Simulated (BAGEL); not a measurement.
# AlCl3F− (SMILES [F][Al-]([Cl])([Cl])[Cl]): HF/3-21G (density fitting with qzvpp-jkfit)

Aim: the energy change on altering one bond length of AlCl3F− at HF/3-21G (density fitting with qzvpp-jkfit), from 2 runs. 

Program for the calculation: BAGEL 1.2.2.

## 1. The molecule

AlCl3F− has 5 atoms, charge -1, and is taken as a singlet. SMILES: `[F][Al-]([Cl])([Cl])[Cl]`. The shape comes from GFN2-xTB, which is rough for such elements, and wasn't checked as a minimum.

Bond lengths: F1–Al2 1.692 Å, Al2–Cl3 2.110 Å, Al2–Cl4 2.110 Å, Al2–Cl5 2.110 Å. Angles: F1–Al2–Cl3 109.1°, F1–Al2–Cl4 109.2°, F1–Al2–Cl5 109.1°, Cl3–Al2–Cl4 109.9°, Cl3–Al2–Cl5 109.7°, Cl4–Al2–Cl5 109.9°.

## 2. The energy at HF/3-21G (density fitting with qzvpp-jkfit)

File input.json:

```json
{ "bagel": [

{
  "title": "molecule",
  "basis": "3-21g",
  "df_basis": "qzvpp-jkfit",
  "angstrom": true,
  "geometry": [
    { "atom": "F", "xyz": [      -0.663180,      -0.084090,       1.637130 ] },
    { "atom": "Al", "xyz": [      -0.029700,      -0.004260,       0.070280 ] },
    { "atom": "Cl", "xyz": [       1.699900,      -1.208570,      -0.037160 ] },
    { "atom": "Cl", "xyz": [      -1.476100,      -0.701090,      -1.299310 ] },
    { "atom": "Cl", "xyz": [       0.469090,       1.998020,      -0.370950 ] }
  ]
},

{
  "title": "hf",
  "charge": -1
},

{
  "title": "print",
  "file": "orbitals.molden",
  "orbitals": true
}

]}
```

The run is started by

```bash
BAGEL_NUM_THREADS=1 BAGEL input.json > input.out
```

The log of the run:

```text
* using 1 threads per process

  ===============================================================
  ===============================================================

  *** Geometry ***

  { "atom" : "F", "xyz" : [     -1.253229,     -0.158907,      3.093727 ] },
  { "atom" : "Al", "xyz" : [     -0.056125,     -0.008050,      0.132810 ] },
  { "atom" : "Cl", "xyz" : [      3.212345,     -2.283866,     -0.070222 ] },
  { "atom" : "Cl", "xyz" : [     -2.789425,     -1.324868,     -2.455340 ] },
  { "atom" : "Cl", "xyz" : [      0.886452,      3.775711,     -0.700994 ] },

  Number of auxiliary basis functions:      589

  Since a DF basis is specified, we compute 2- and 3-index integrals:
    o Being stored without compression. Storage requirement is 0.018 GB

  Number of basis functions:       61
  Number of electrons      :       73

    * METHOD: MOLECULE                             0.23

  *** RHF ***

  === Nuclear Repulsion ===
   413.8748783560

      * DIIS with orbital gradients will be used.

  === RHF iteration (3-21g) ===
      0      -1711.65897528          0.01794928           0.08
      1      -1711.76250718          0.01041755           0.08
      2      -1711.79292027          0.00075158           0.08
      3      -1711.79332457          0.00020280           0.08
      4      -1711.79336532          0.00002920           0.08
      5      -1711.79336628          0.00000700           0.08
      6      -1711.79336633          0.00000111           0.08
      7      -1711.79336634          0.00000035           0.08
      8      -1711.79336634          0.00000006           0.08
      9      -1711.79336634          0.00000001           0.08
     10      -1711.79336634          0.00000000           0.08
    * SCF iteration converged.

    * Permanent dipole moment:
           (   -0.002533,     0.001852,     0.020234) a.u.

    * METHOD: HF                                   1.02

    * METHOD: PRINT                                0.01

  ===============================================================
```

Run time: 1.4 s. Hardware: 1 thread of Arm Neoverse V2, shared host; peak memory 0.12 GiB.

## 3. The distorted shape

File input.json:

```json
{ "bagel": [

{
  "title": "molecule",
  "basis": "3-21g",
  "df_basis": "qzvpp-jkfit",
  "angstrom": true,
  "geometry": [
    { "atom": "F", "xyz": [       0.060041,       0.264335,       2.321945 ] },
    { "atom": "Al", "xyz": [       0.693521,       0.344165,       0.755095 ] },
    { "atom": "Cl", "xyz": [       2.423121,      -0.860145,       0.647655 ] },
    { "atom": "Cl", "xyz": [      -1.476100,      -0.701090,      -1.299310 ] },
    { "atom": "Cl", "xyz": [       1.192311,       2.346445,       0.313865 ] }
  ]
},

{ "title": "hf", "charge": -1 },

{ "title": "print", "file": "orbitals.molden", "orbitals": true }

]}
```

The run is started by

```bash
BAGEL_NUM_THREADS=1 BAGEL input.json > input.out
```

The log of the run:

```text
* using 1 threads per process

  ===============================================================
  ===============================================================

  *** Geometry ***

  { "atom" : "F", "xyz" : [      0.113461,      0.499521,      4.387840 ] },
  { "atom" : "Al", "xyz" : [      1.310565,      0.650378,      1.426923 ] },
  { "atom" : "Cl", "xyz" : [      4.579035,     -1.625438,      1.223891 ] },
  { "atom" : "Cl", "xyz" : [     -2.789425,     -1.324868,     -2.455340 ] },
  { "atom" : "Cl", "xyz" : [      2.253141,      4.434138,      0.593119 ] },

  Number of auxiliary basis functions:      589

  Since a DF basis is specified, we compute 2- and 3-index integrals:
    o Being stored without compression. Storage requirement is 0.018 GB

  Number of basis functions:       61
  Number of electrons      :       73

    * METHOD: MOLECULE                             0.23

  *** RHF ***

  === Nuclear Repulsion ===
   370.9510797672

      * DIIS with orbital gradients will be used.

  === RHF iteration (3-21g) ===
      0      -1711.57255116          0.01884740           0.08
      1      -1711.69662117          0.01093977           0.08
      2      -1711.73318315          0.00082458           0.08
      3      -1711.73371346          0.00027626           0.08
      4      -1711.73379044          0.00005067           0.08
      5      -1711.73379461          0.00001533           0.08
      6      -1711.73379498          0.00000366           0.09
      7      -1711.73379499          0.00000088           0.10
      8      -1711.73379500          0.00000032           0.10
      9      -1711.73379500          0.00000011           0.11
     10      -1711.73379500          0.00000003           0.10
     11      -1711.73379500          0.00000001           0.11
    * SCF iteration converged.

    * Permanent dipole moment:
           (   -1.335481,    -0.624750,    -1.090649) a.u.

    * METHOD: HF                                   1.23

    * METHOD: PRINT                                0.01

  ===============================================================
```

Wall time 1.6 s (1 thread of Arm Neoverse V2, shared host); peak memory 0.12 GiB.

## 4. What came out

At HF/3-21G (density fitting with qzvpp-jkfit):

| quantity | value |
| --- | --- |
| first shape: total energy | -1711.79337 Eh |
| first shape: HOMO energy | -7.84 eV |
| first shape: LUMO energy | 8.61 eV |
| first shape: HOMO–LUMO gap (to an unbound level, set by the basis) | 16.44 eV |
| distorted shape: total energy | -1711.73380 Eh |
| distorted shape: HOMO energy | -6.34 eV |
| distorted shape: LUMO energy | 4.85 eV |
| distorted shape: HOMO–LUMO gap (to an unbound level, set by the basis) | 11.19 eV |
| energy change with the Al2–Cl4 bond stretched from 2.110 to 3.166 Å | 1.621 eV |

What this shows: With the Al2–Cl4 bond stretched from 2.110 to 3.166 Å the energy rises by 1.62 eV (37 kcal/mol). The first shape isn't relaxed at this level, so the change isn't measured from a minimum.
